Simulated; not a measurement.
# GaI3: a trial structure relaxed

Where does GaI3 go from the start given, Cu3Pd type (P4/mmm, No. 123)?

Program: an electronic-structure code. Level of theory: DFT PBE, scalar-relativistic, plane waves, PAW. These are calculated values, not measurements.

### 1 The starting structure

The structure is tetragonal, space group P4/mmm (No. 123). The conventional cell has a = 5.457 Å, b = 5.457 Å, c = 5.401 Å, α = 90.00°, β = 90.00°, γ = 90.00°. Around Ga (site symmetry 4/mmm) lie 12 I at 3.84 to 3.86 Å. I (site symmetry mmm) has 4 Ga at 3.84 Å and 8 I at 3.84 to 3.86 Å as nearest neighbours. I (site symmetry 4/mmm) has 8 I at 3.84 Å and 4 Ga at 3.86 Å as nearest neighbours.

Structure file:

```
Ga I
1.0
     5.45712    0.00000    0.00000
     0.00000    5.45712    0.00000
     0.00000    0.00000    5.40103
Ga I
1 3
Direct
  0.00000 0.00000 0.00000
  0.00000 0.50000 0.50000
  0.50000 0.00000 0.50000
  0.50000 0.50000 0.00000
```

### 2 A first look at the start

The input, input.yaml:

```yaml
crystal:
  lattice:
    - [5.4571179473, 0.0, 0.0]
    - [0.0, 5.4571179473, 0.0]
    - [0.0, 0.0, 5.4010263915]
  atoms:
    - { symbol: Ga, position: [0.0, 0.0, 0.0] }
    - { symbol: I, position: [0.0, 0.5, 0.5] }
    - { symbol: I, position: [0.5, 0.0, 0.5] }
    - { symbol: I, position: [0.5, 0.5, 0.0] }
basis:
  ecutwfc: 420
kpoints:
  mp_grid: { grid: [4, 4, 4] }
hamiltonian:
  xc: pbe
scf:
  occupations: { method: gaussian, width: 0.1 }
  lower_state_search: "off"
output:
  forces: true
  stress: true
  eigenvalues: true
```

Command:

```console
$ dft run input.yaml --threads 1 --pin off --max-ram 2560MiB --backend cpu --events-out ev --progress --plain --runs-dir out
```

What it wrote (excerpt; [...] marks lines left out):

```text
[...]
SCF converged after 7 iterations
Free energy (F): -26320.921462 eV
[...]
E sigma→0 (E₀):  -26320.903320 eV
Entropy (-TS):   -0.036283 eV (-9.071 meV/atom)
Fermi energy:    4.561398 eV
[...]
--- Forces (eV/Å), atoms counted from 1 ---
  atom   1  Ga     0.00000000     0.00000000     0.00000000
  atom   2  I      0.00000000    -0.00000000     0.00000000
  atom   3  I      0.00000000     0.00000000     0.00000000
  atom   4  I      0.00000000     0.00000000     0.00000000
[...]
--- Stress (GPa, compression-positive) ---
       -1.453380       0.000000       0.000000
        0.000000      -1.453380       0.000000
        0.000000       0.000000      -1.633845
  P = ⅓ Tr σ = -1.5135 GPa (-15.135 kbar)
--- Band table (eV; the first three rows and the last of 18) ---
[...]
```

Wall time 3.2 s (1 thread of Intel Xeon 6975P-C (Granite Rapids), shared host); peak memory 0.45 GiB.

Read-out: pressure -1.5 GPa, largest force 0.00 eV/Å, gap on this mesh none (metal). By this gap the next run takes a mesh of 10×10×10.

### 3 Full relaxation

input.yaml, as its differences from that of step 2:

```diff
@@ -13,3 +13,3 @@
 kpoints:
-  mp_grid: { grid: [4, 4, 4] }
+  mp_grid: { grid: [10, 10, 10] }
 hamiltonian:
@@ -18,3 +18,2 @@
   occupations: { method: gaussian, width: 0.1 }
-  lower_state_search: "off"
 output:
@@ -23 +22,6 @@
   eigenvalues: true
+relax:
+  adjacent_minimum: "off"
+  f_tol: 0.01
+  max_steps: 80
+  cell: { stress_tol: 0.05 }
```

Command:

```console
$ dft run input.yaml --threads 1 --pin off --max-ram 2560MiB --backend cpu --events-out ev --progress --plain --runs-dir out
```

What it wrote:

```text
Warning: RAYON_NUM_THREADS=1 ignored (pool sized by the plan → 1); use --threads N
Engine: dft, x86_64-unknown-linux-gnu
Pseudopotentials: kind: paw
Pseudopotential: Ga, paw, valence charge 13, recommended cutoff 420 eV (normal), Ga.paw
Pseudopotential: I, paw, valence charge 17, recommended cutoff 420 eV (normal), I.paw
Functional definition: PBE
  parameter kappa = 0.804
  parameter beta = 0.06672455060314922
  exchange = pbe_x(kappa = kappa, mu = beta*pi^2/3)
  correlation = pbe_c(beta = beta)
Crystal: 4 atoms, lattice volume = 160.843 Å³
Basis set: ecut = 420 eV, 3119 PW (Γ), exchange–correlation on 80×80×80 points (8 copies of the dense FFT grid, shifted against one another)
Bands: 39, of which v1, the nominal top of the filled ones, is band 32 counted from 1 (31 counted from 0)
Symmetry: 16 space group operations
Space group: P4/mmm (ITA 123), of the structure as read, at distance tolerance 5.4e-5 Å
k-points: 126 of 1000
Non-local potential: Ga, projectors of the file, l = 0: 2, l = 1: 2, l = 2: 3, l = 3: 1
Non-local potential: I, projectors of the file, l = 0: 2, l = 1: 2, l = 2: 2, l = 3: 2
PAW form: soft (Blöchl's): semilocal exchange-correlation on the pseudo side does not see the compensation charge
PAW one-centre angular grid: Ga, 590 points (default); XC on 64 Gauss nodes
PAW one-centre angular grid: I, 590 points (default); XC on 64 Gauss nodes
Initial density: superposition of atomic densities (neutral atoms: chi_scale 0, normalization atom), corrected by the library's trained network
Initial wavefunctions: pseudopotential atomic-orbital guess
Functional: x = pbe(κ = 0.804, μ = 0.2195149727645171), c = pbe(β = 0.06672455060314922)
SCF iter   1: F=—  HF=-26320.895968 eV  |F-HF|=—  |Δ(HF+E_count)|=         —  Δρ=1.15e-3  dr2=1.66e-3  ethr=1.77e-3  ⟨swp⟩=8.1  Hψ=21373  notcnv=0  defer=55
preconditioner: auto → LDOS  [metal: Δε(μ)=0.003 eV  Ē_g=11.768 eV  σ=0.100 eV  W_gap=0.02  n_scr=32 (ndim 8)  ℏωp=17.1 eV  f_vac=0.026  D(μ)=9.37/eV (n_scr^D=80)  β→1.0]
SCF iter   2: F=—  HF=-26320.894473 eV  |F-HF|=—  |Δ(HF+E_count)|=   1.49e-3  Δρ=4.43e-4  dr2=6.55e-4  ethr=2.59e-6  ⟨swp⟩=3.3  Hψ=11389  notcnv=0  defer=78
SCF iter   3: F=—  HF=-26320.894398 eV  |F-HF|=—  |Δ(HF+E_count)|=   7.52e-5  Δρ=3.62e-4  dr2=2.06e-4  ethr=1.02e-6  ⟨swp⟩=3.0  Hψ=9291  notcnv=0  defer=78
SCF iter   4: F=—  HF=-26320.894315 eV  |F-HF|=—  |Δ(HF+E_count)|=   8.22e-5  Δρ=1.74e-4  dr2=5.33e-5  ethr=3.22e-7  ⟨swp⟩=2.0  Hψ=6541  notcnv=0  defer=78
SCF iter   5: F=—  HF=-26320.894305 eV  |F-HF|=—  |Δ(HF+E_count)|=   1.03e-5  Δρ=5.32e-5  dr2=1.29e-5  ethr=8.32e-8  ⟨swp⟩=2.0  Hψ=5905  notcnv=0  defer=78
SCF iter   6: F=—  HF=-26320.894304 eV  |F-HF|=—  |Δ(HF+E_count)|=   8.68e-7  Δρ=2.33e-5  dr2=3.12e-6  ethr=2.02e-8  ⟨swp⟩=2.7  Hψ=6930  notcnv=0  defer=78
SCF iter   7: F=—  HF=-26320.894304 eV  |F-HF|=—  |Δ(HF+E_count)|=   2.49e-7  Δρ=9.71e-6  dr2=5.18e-7  ethr=4.88e-9  ⟨swp⟩=1.1  Hψ=4743  notcnv=0  defer=78
SCF iter   8: F=-26320.894304 eV  HF=-26320.894304 eV  |F-HF|=1.67e-8  |Δ(HF+E_count)|=   4.53e-8  Δρ=3.62e-6  dr2=2.82e-8  ethr=1.56e-10  ⟨swp⟩=10.9  Hψ=24876  notcnv=0
SCF 1 converged in 8 iterations: F = -26320.894304 eV  dr2 = 2.82e-8
relax step   1: F+E_penalty+E_count = -26320.89430391 eV  Δ(F+E_penalty+E_count) = +0.000e0 eV  max|allowed force component| = 2.791e-29 eV/Å  Δτ_max = 0.0000 Å  P = -1.449 GPa  Ω = 160.843 Å³  (8 SCF iters, dr2 threshold 1.00e-7 eV, accepted)
Crystal: 4 atoms, lattice volume = 154.116 Å³
Basis set: ecut = 420 eV, 2965 PW (Γ), exchange–correlation on 80×80×80 points (8 copies of the dense FFT grid, shifted against one another)
Initial density: handed on by an earlier stage of this run
Initial wavefunctions: those handed on with the density
iter 1 solved again at ethr=1.61e-5 eV; its pass at ethr=3.10e-3 eV (dr2=1.03e-2 eV) is discarded
SCF iter   1: F=—  HF=-26320.951611 eV  |F-HF|=—  |Δ(HF+E_count)|=         —  Δρ=1.28e-3  dr2=1.02e-2  ethr=1.61e-5  ⟨swp⟩=2.0  Hψ=24454  notcnv=0
preconditioner: auto → LDOS  [metal: Δε(μ)=0.004 eV  Ē_g=11.873 eV  σ=0.100 eV  W_gap=0.02  n_scr=30 (ndim 8)  ℏωp=17.4 eV  f_vac=0.018  D(μ)=8.59/eV (n_scr^D=80)  β→1.0]
SCF iter   2: F=—  HF=-26320.948209 eV  |F-HF|=—  |Δ(HF+E_count)|=   3.40e-3  Δρ=9.19e-4  dr2=1.22e-3  ethr=1.59e-5  ⟨swp⟩=2.0  Hψ=7039  notcnv=0
SCF iter   3: F=—  HF=-26320.948241 eV  |F-HF|=—  |Δ(HF+E_count)|=   3.21e-5  Δρ=7.82e-4  dr2=7.42e-4  ethr=1.90e-6  ⟨swp⟩=2.0  Hψ=6757  notcnv=0
SCF iter   4: F=—  HF=-26320.947603 eV  |F-HF|=—  |Δ(HF+E_count)|=   6.38e-4  Δρ=1.43e-4  dr2=9.88e-5  ethr=1.16e-6  ⟨swp⟩=2.0  Hψ=6724  notcnv=0
SCF iter   5: F=—  HF=-26320.947613 eV  |F-HF|=—  |Δ(HF+E_count)|=   9.77e-6  Δρ=5.94e-5  dr2=2.04e-5  ethr=1.54e-7  ⟨swp⟩=1.4  Hψ=4974  notcnv=0
SCF iter   6: F=—  HF=-26320.947611 eV  |F-HF|=—  |Δ(HF+E_count)|=   2.11e-6  Δρ=2.18e-5  dr2=1.85e-6  ethr=3.19e-8  ⟨swp⟩=1.9  Hψ=5156  notcnv=0
SCF iter   7: F=-26320.947611 eV  HF=-26320.947611 eV  |F-HF|=5.62e-8  |Δ(HF+E_count)|=   1.99e-7  Δρ=6.90e-6  dr2=1.49e-7  ethr=6.25e-10  ⟨swp⟩=8.4  Hψ=22252  notcnv=0
SCF 2 converged in 7 iterations: F = -26320.947611 eV  dr2 = 1.49e-7
relax step   2: F+E_penalty+E_count = -26320.94761081 eV  Δ(F+E_penalty+E_count) = -5.331e-2 eV  max|allowed force component| = 2.564e-29 eV/Å  Δτ_max = 0.0000 Å  P = -1.006 GPa  Ω = 154.116 Å³  energy of the carried Pulay correction = +7.116e-4 eV  (7 SCF iters, dr2 threshold 4.00e-7 eV, accepted)
Crystal: 4 atoms, lattice volume = 140.206 Å³
Basis set: ecut = 420 eV, 2721 PW (Γ), exchange–correlation on 80×80×80 points (8 copies of the dense FFT grid, shifted against one another)
iter 1 solved again at ethr=1.09e-4 eV; its pass at ethr=3.10e-3 eV (dr2=6.95e-2 eV) is discarded
SCF iter   1: F=—  HF=-26321.007332 eV  |F-HF|=—  |Δ(HF+E_count)|=         —  Δρ=3.50e-3  dr2=6.73e-2  ethr=1.09e-4  ⟨swp⟩=2.2  Hψ=25782  notcnv=0
preconditioner: auto → Kerker (q_TF=auto, 2.394 Å⁻¹)  [metal: Δε(μ)=0.004 eV  Ē_g=12.094 eV  σ=0.100 eV  W_gap=0.02  n_scr=30 (ndim 8)  ℏωp=18.3 eV  f_vac=0.006  D(μ)=7.47/eV (n_scr^D=80)]
SCF iter   2: F=—  HF=-26320.996944 eV  |F-HF|=—  |Δ(HF+E_count)|=   1.04e-2  Δρ=2.27e-3  dr2=3.41e-2  ethr=1.05e-4  ⟨swp⟩=1.0  Hψ=4915  notcnv=0
SCF iter   3: F=—  HF=-26320.987588 eV  |F-HF|=—  |Δ(HF+E_count)|=   9.36e-3  Δρ=1.16e-3  dr2=4.98e-3  ethr=5.33e-5  ⟨swp⟩=2.0  Hψ=6707  notcnv=0
SCF iter   4: F=—  HF=-26320.985212 eV  |F-HF|=—  |Δ(HF+E_count)|=   2.38e-3  Δρ=6.44e-4  dr2=1.29e-3  ethr=7.79e-6  ⟨swp⟩=2.0  Hψ=6906  notcnv=0
SCF iter   5: F=—  HF=-26320.984970 eV  |F-HF|=—  |Δ(HF+E_count)|=   2.42e-4  Δρ=1.83e-4  dr2=9.53e-5  ethr=2.01e-6  ⟨swp⟩=2.0  Hψ=7023  notcnv=0
SCF iter   6: F=—  HF=-26320.984987 eV  |F-HF|=—  |Δ(HF+E_count)|=   1.71e-5  Δρ=6.76e-5  dr2=1.26e-5  ethr=1.49e-7  ⟨swp⟩=2.0  Hψ=7016  notcnv=0
SCF iter   7: F=—  HF=-26320.984992 eV  |F-HF|=—  |Δ(HF+E_count)|=   4.88e-6  Δρ=2.47e-5  dr2=1.84e-6  ethr=1.97e-8  ⟨swp⟩=2.0  Hψ=8806  notcnv=0
SCF iter   8: F=-26320.984993 eV  HF=-26320.984993 eV  |F-HF|=4.25e-8  |Δ(HF+E_count)|=   7.72e-7  Δρ=1.04e-5  dr2=3.32e-7  ethr=6.25e-10  ⟨swp⟩=10.3  Hψ=25078  notcnv=0
SCF 3 converged in 8 iterations: F = -26320.984993 eV  dr2 = 3.32e-7
relax step   3: F+E_penalty+E_count = -26320.98499293 eV  Δ(F+E_penalty+E_count) = -3.738e-2 eV  max|allowed force component| = 1.785e-29 eV/Å  Δτ_max = 0.0000 Å  P = +0.468 GPa  Ω = 140.206 Å³  energy of the carried Pulay correction = +2.284e-3 eV  (8 SCF iters, dr2 threshold 4.00e-7 eV, accepted)
[... from here on, the SCF cycles and remarks between the steps are left out ...]
relax step   4: F+E_penalty+E_count = -26320.99488660 eV  Δ(F+E_penalty+E_count) = -9.894e-3 eV  max|allowed force component| = 6.311e-30 eV/Å  Δτ_max = 0.0000 Å  P = +0.085 GPa  Ω = 143.109 Å³  energy of the carried Pulay correction = +1.944e-3 eV  (7 SCF iters, dr2 threshold 4.00e-7 eV, accepted)
relax step   5: F+E_penalty+E_count = -26321.09182880 eV  Δ(F+E_penalty+E_count) = -9.694e-2 eV  max|allowed force component| = 2.524e-29 eV/Å  Δτ_max = 0.0000 Å  P = -0.839 GPa  Ω = 150.663 Å³  energy of the carried Pulay correction = +1.091e-3 eV  (9 SCF iters, dr2 threshold 4.00e-7 eV, accepted)
relax step   6: F+E_penalty+E_count = -26321.20672071 eV  Δ(F+E_penalty+E_count) = -1.149e-1 eV  max|allowed force component| = 6.705e-30 eV/Å  Δτ_max = 0.0000 Å  P = -0.756 GPa  Ω = 148.423 Å³  energy of the carried Pulay correction = +1.341e-3 eV  (7 SCF iters, dr2 threshold 4.00e-7 eV, accepted)
relax step   7: F+E_penalty+E_count = -26321.28227980 eV  Δ(F+E_penalty+E_count) = -7.556e-2 eV  max|allowed force component| = 5.009e-29 eV/Å  Δτ_max = 0.0000 Å  P = -0.075 GPa  Ω = 141.905 Å³  energy of the carried Pulay correction = +2.088e-3 eV  (8 SCF iters, dr2 threshold 4.00e-7 eV, accepted)
relax step   8: F+E_penalty+E_count = -26321.31460066 eV  Δ(F+E_penalty+E_count) = -3.232e-2 eV  max|allowed force component| = 2.943e-29 eV/Å  Δτ_max = 0.0000 Å  P = -0.098 GPa  Ω = 140.956 Å³  energy of the carried Pulay correction = +2.200e-3 eV  (8 SCF iters, dr2 threshold 4.00e-7 eV, accepted)
relax step   9: F+E_penalty+E_count = -26321.31537727 eV  Δ(F+E_penalty+E_count) = -7.766e-4 eV  max|allowed force component| = 2.946e-29 eV/Å  Δτ_max = 0.0000 Å  P = +0.072 GPa  Ω = 139.516 Å³  energy of the carried Pulay correction = +2.371e-3 eV  (7 SCF iters, dr2 threshold 9.92e-8 eV, accepted)
relax step  10: F+E_penalty+E_count = -26321.31554905 eV  Δ(F+E_penalty+E_count) = -1.718e-4 eV  max|allowed force component| = 2.209e-29 eV/Å  Δτ_max = 0.0000 Å  P = -0.006 GPa  Ω = 140.129 Å³  energy of the carried Pulay correction = +2.298e-3 eV  (7 SCF iters, dr2 threshold 3.68e-8 eV, accepted)
Basis set: ecut = 420 eV, 2705 PW (Γ), exchange–correlation on 80×80×54 points (8 copies of the dense FFT grid, shifted against one another)
Initial wavefunctions: pseudopotential atomic-orbital guess (no wavefunctions were taken with the density)
iter 1 solved again at ethr=5.61e-7 eV; its pass at ethr=3.10e-3 eV (dr2=3.59e-4 eV) is discarded
SCF iter   1: F=—  HF=-26321.282462 eV  |F-HF|=—  |Δ(HF+E_count)|=         —  Δρ=1.33e-3  dr2=7.24e-5  ethr=5.61e-7  ⟨swp⟩=3.1  Hψ=33286  notcnv=0
preconditioner: auto → Kerker (q_TF=auto, 2.394 Å⁻¹)  [metal: Δε(μ)=0.008 eV  Ē_g=12.042 eV  σ=0.100 eV  W_gap=0.04  n_scr=38 (ndim 8)  ℏωp=18.3 eV  f_vac=0.000  D(μ)=3.62/eV (n_scr^D=22)]
SCF iter   2: F=—  HF=-26321.306996 eV  |F-HF|=—  |Δ(HF+E_count)|=   2.45e-2  Δρ=6.76e-4  dr2=1.75e-5  ethr=1.13e-7  ⟨swp⟩=2.0  Hψ=7087  notcnv=0
SCF iter   3: F=—  HF=-26321.315308 eV  |F-HF|=—  |Δ(HF+E_count)|=   8.31e-3  Δρ=1.27e-4  dr2=1.08e-6  ethr=2.74e-8  ⟨swp⟩=2.0  Hψ=7073  notcnv=0
SCF iter   4: F=—  HF=-26321.315598 eV  |F-HF|=—  |Δ(HF+E_count)|=   2.91e-4  Δρ=2.04e-5  dr2=3.13e-7  ethr=1.69e-9  ⟨swp⟩=2.0  Hψ=7064  notcnv=0
SCF iter   5: F=—  HF=-26321.315603 eV  |F-HF|=—  |Δ(HF+E_count)|=   4.42e-6  Δρ=7.18e-6  dr2=9.78e-8  ethr=4.89e-10  ⟨swp⟩=2.0  Hψ=6691  notcnv=0
SCF iter   6: F=—  HF=-26321.315603 eV  |F-HF|=—  |Δ(HF+E_count)|=   2.86e-7  Δρ=2.79e-6  dr2=1.95e-8  ethr=1.53e-10  ⟨swp⟩=2.0  Hψ=7065  notcnv=0
SCF iter   7: F=—  HF=-26321.315603 eV  |F-HF|=—  |Δ(HF+E_count)|=   2.52e-8  Δρ=8.70e-7  dr2=2.91e-9  ethr=3.04e-11  ⟨swp⟩=2.0  Hψ=7063  notcnv=0
SCF iter   8: F=—  HF=-26321.315603 eV  |F-HF|=—  |Δ(HF+E_count)|=   1.35e-9  Δρ=3.71e-7  dr2=7.50e-10  ethr=4.55e-12  ⟨swp⟩=2.0  Hψ=6205  notcnv=0
SCF iter   9: F=—  HF=-26321.315603 eV  |F-HF|=—  |Δ(HF+E_count)|=  2.91e-11  Δρ=1.10e-7  dr2=5.60e-11  ethr=1.17e-12  ⟨swp⟩=2.0  Hψ=6328  notcnv=0
SCF iter  10: F=-26321.315603 eV  HF=-26321.315603 eV  |F-HF|=1.09e-11  |Δ(HF+E_count)|=  2.18e-11  Δρ=4.65e-8  dr2=4.66e-12  ethr=1.00e-12  ⟨swp⟩=6.0  Hψ=18374  notcnv=0
SCF 11 converged in 10 iterations: F = -26321.315603 eV  dr2 = 4.66e-12
relax step  11: F+E_penalty+E_count = -26321.31560313 eV  Δ(F+E_penalty+E_count) = -5.408e-5 eV  max|allowed force component| = 1.233e-29 eV/Å  Δτ_max = 0.0000 Å  P = +0.007 GPa  Ω = 140.129 Å³  stress off target by 2.36e-2 GPa  SCF on the basis re-selected at this cell (its energy is not comparable with the rows above)  (10 SCF iters)
basis re-selected at this cell: Δ(F+E_penalty+E_count) = -5.408e-5 eV, ΔP = +0.013 GPa vs the last step (what re-selecting the basis moved, of the pressure what is left beyond the Pulay correction that the steps carried, after the strain that the cell walked since its last selection, with what the two solves' SCF thresholds leave and, on support functions, any second-order correction that the steps lacked; it is no measure of the basis error at this ecutwfc). The dense FFT grid was sized anew with the basis: this SCF ran on 40×40×27 points, the steps before it on 40×40×40, so part of this shift can come from that change (see relax.cell in the input reference). This SCF's stress stands 2.36e-2 GPa from its target on what of the cell is left free (relax.cell.stress_tol is 5.00e-2 GPa) and its largest allowed force component is 1.23e-29 eV/Å (relax.f_tol is 1.00e-2 eV/Å): within both
SCF converged after 10 iterations
Free energy (F): -26321.315603 eV
Harris-Foulkes:  -26321.315603 eV  (|F-HF|=1.09e-11)
Internal energy: -26321.297475 eV  (E = F + TS)
E sigma→0 (E₀):  -26321.306539 eV
Entropy (-TS):   -0.018128 eV (-4.532 meV/atom)
Fermi energy:    6.398651 eV
--- Per-component energies (eV) ---
  E_band       = -1190.524271
  E_kinetic    = 676.350904
  E_local      = -7514.249607  (includes V_loc(G=0)·N_el)
  E_nonlocal   = 143.740025
  E_hartree    = 3792.218745
  E_xc         = -451.698264
  E_vxc        = -440.794370  (∫ρ·V_xc dr)
  E_paw        = -16425.391972  (= ΣΔE_a)
  E_vpaw       = -1640.008440  (= ΣTr[D̂ρ^β])
  E_aug_tail   = -0.000148  (compensation charges beyond the density's cutoff)
  E_ewald      = -6542.267158
  E_smearing   = -0.018128  (= −TS)
  E_closure    = -0.000000  (closes the sum)
  Σ components = -26321.315603   (vs F -26321.315603, Δ=0.00e0)
--- Forces (eV/Å), atoms counted from 1 ---
  atom   1  Ga    -0.00000000     0.00000000     0.00000000
  atom   2  I      0.00000000    -0.00000000     0.00000000
  atom   3  I      0.00000000     0.00000000     0.00000000
  atom   4  I     -0.00000000     0.00000000     0.00000000
  max |Σ_I F_I| component: 5.13e-30 eV/Å
--- Stress (GPa, compression-positive) ---
        0.022251       0.000000       0.000000
        0.000000       0.022251       0.000000
        0.000000       0.000000      -0.023588
  P = ⅓ Tr σ = 0.0070 GPa (0.070 kbar)
--- Band table (eV; the first three rows and the last of 126) ---
  k-point 0: bands = ["-38.5492", "-38.5421", "-38.5421", "-38.5347", "-38.5323", "-38.2112", "-38.2109", "-38.1889", "-38.1889", "-38.1869", "-38.1858", "-38.1189", "-38.1186", "-38.1186", "-38.1186", "-8.1898", "-8.1783", "-8.1754", "-8.1754", "-8.1726", "-6.7691", "-5.4855", "-4.9674", "2.0119", "2.1791", "2.1791", "4.3506", "4.3506", "4.3753", "5.8918", "6.6963", "7.1713", "7.1713", "10.9392", "10.9392", "10.9428", "11.1558", "11.3906", "12.5830"]
  k-point 1: bands = ["-38.5490", "-38.5421", "-38.5421", "-38.5347", "-38.5323", "-38.2111", "-38.2108", "-38.1890", "-38.1890", "-38.1869", "-38.1858", "-38.1189", "-38.1187", "-38.1187", "-38.1185", "-8.1882", "-8.1778", "-8.1761", "-8.1761", "-8.1726", "-6.7151", "-5.4615", "-4.9863", "1.9805", "2.2594", "2.2594", "4.2801", "4.4034", "4.4034", "5.6112", "6.3920", "6.9877", "6.9877", "10.6652", "10.6652", "10.6813", "11.0294", "11.6767", "13.0723"]
  k-point 2: bands = ["-38.5487", "-38.5421", "-38.5421", "-38.5347", "-38.5323", "-38.2111", "-38.2107", "-38.1891", "-38.1891", "-38.1869", "-38.1858", "-38.1187", "-38.1187", "-38.1186", "-38.1183", "-8.1840", "-8.1778", "-8.1778", "-8.1765", "-8.1724", "-6.5584", "-5.3971", "-5.0528", "1.8779", "2.4979", "2.4979", "4.1205", "4.5469", "4.5469", "4.9862", "5.7404", "6.4944", "6.4944", "9.5736", "10.0778", "10.0778", "11.2888", "12.8262", "14.3041"]
  k-point 125: bands = ["-38.5479", "-38.5423", "-38.5423", "-38.5347", "-38.5324", "-38.2106", "-38.2106", "-38.1893", "-38.1891", "-38.1863", "-38.1863", "-38.1190", "-38.1188", "-38.1178", "-38.1178", "-8.1859", "-8.1859", "-8.1727", "-8.1725", "-8.1722", "-5.6642", "-5.4099", "-5.4099", "1.8156", "2.2554", "2.3035", "2.3035", "3.0278", "5.6075", "5.6388", "6.2797", "6.2797", "6.8428", "10.0297", "10.5270", "10.5270", "12.2202", "12.2202", "12.3839"]
--- Relaxed structure (10 steps of the walk, 10 accepted, 1 SCFs on fresh bases) ---
  F+E_penalty+E_count = -26321.31560313 eV   max|allowed force component| = 1.233e-29 eV/Å   (the final SCF, on the basis selected at the relaxed cell)
  cell:  # Å, volume = 140.1288 Å³
    - [5.909885524718762, -1.1595444896007385e-33, 0.0]
    - [-3.8651482986691284e-33, 5.909885524718762, 0.0]
    - [0.0, 0.0, 4.01207568088938]
  atoms:
    - { symbol: Ga, position: [-1.5987950104152445e-35, 3.084609727393486e-36, 0.0] }
    - { symbol: I, position: [2.657567912829408e-36, 0.5, 0.5] }
    - { symbol: I, position: [0.5, 3.11907464054874e-36, 0.5] }
    - { symbol: I, position: [0.5, 0.5, 0.0] }
```

It took 4.8 min on 1 thread of Intel Xeon 6975P-C (Granite Rapids), shared host; peak memory 0.83 GiB.

Relaxation path:

| step | E - E(step 1) (eV/cell) | largest force component (eV/Å) | pressure (GPa) | volume (Å³) |
| --- | --- | --- | --- | --- |
| 1 | 0.0000 | 0.0000 | -1.45 | 160.84 |
| 2 | -0.0533 | 0.0000 | -1.01 | 154.12 |
| 3 | -0.0907 | 0.0000 | 0.47 | 140.21 |
| 4 | -0.1006 | 0.0000 | 0.08 | 143.11 |
| 5 | -0.1975 | 0.0000 | -0.84 | 150.66 |
| 6 | -0.3124 | 0.0000 | -0.76 | 148.42 |
| 7 | -0.3880 | 0.0000 | -0.08 | 141.90 |
| 8 | -0.4203 | 0.0000 | -0.10 | 140.96 |
| 9 | -0.4211 | 0.0000 | 0.07 | 139.52 |
| 10 | -0.4212 | 0.0000 | -0.01 | 140.13 |
| 11 | -0.4213 | 0.0000 | 0.01 | 140.13 |

Step 1 is the start. Step 11 repeats the geometry before it on a plane-wave basis chosen anew for that cell, so its energy need not be comparable with the rows above.

|  | before | after | change |
| --- | --- | --- | --- |
| a (Å) | 5.457 | 5.910 | +8.3 % |
| b (Å) | 5.457 | 5.910 | +8.3 % |
| c (Å) | 5.401 | 4.012 | -25.7 % |
| volume (Å³/atom) | 40.21 | 35.03 | -12.9 % |
| shortest distance (Å) | 3.839 | 3.572 | -7.0 % |
| space group (0.01 Å) | P4/mmm | P4/mmm | same |

Forces and stress were held to the start's 16 operations: a distortion of lower symmetry was not tested.

[end of part 1 of 2]
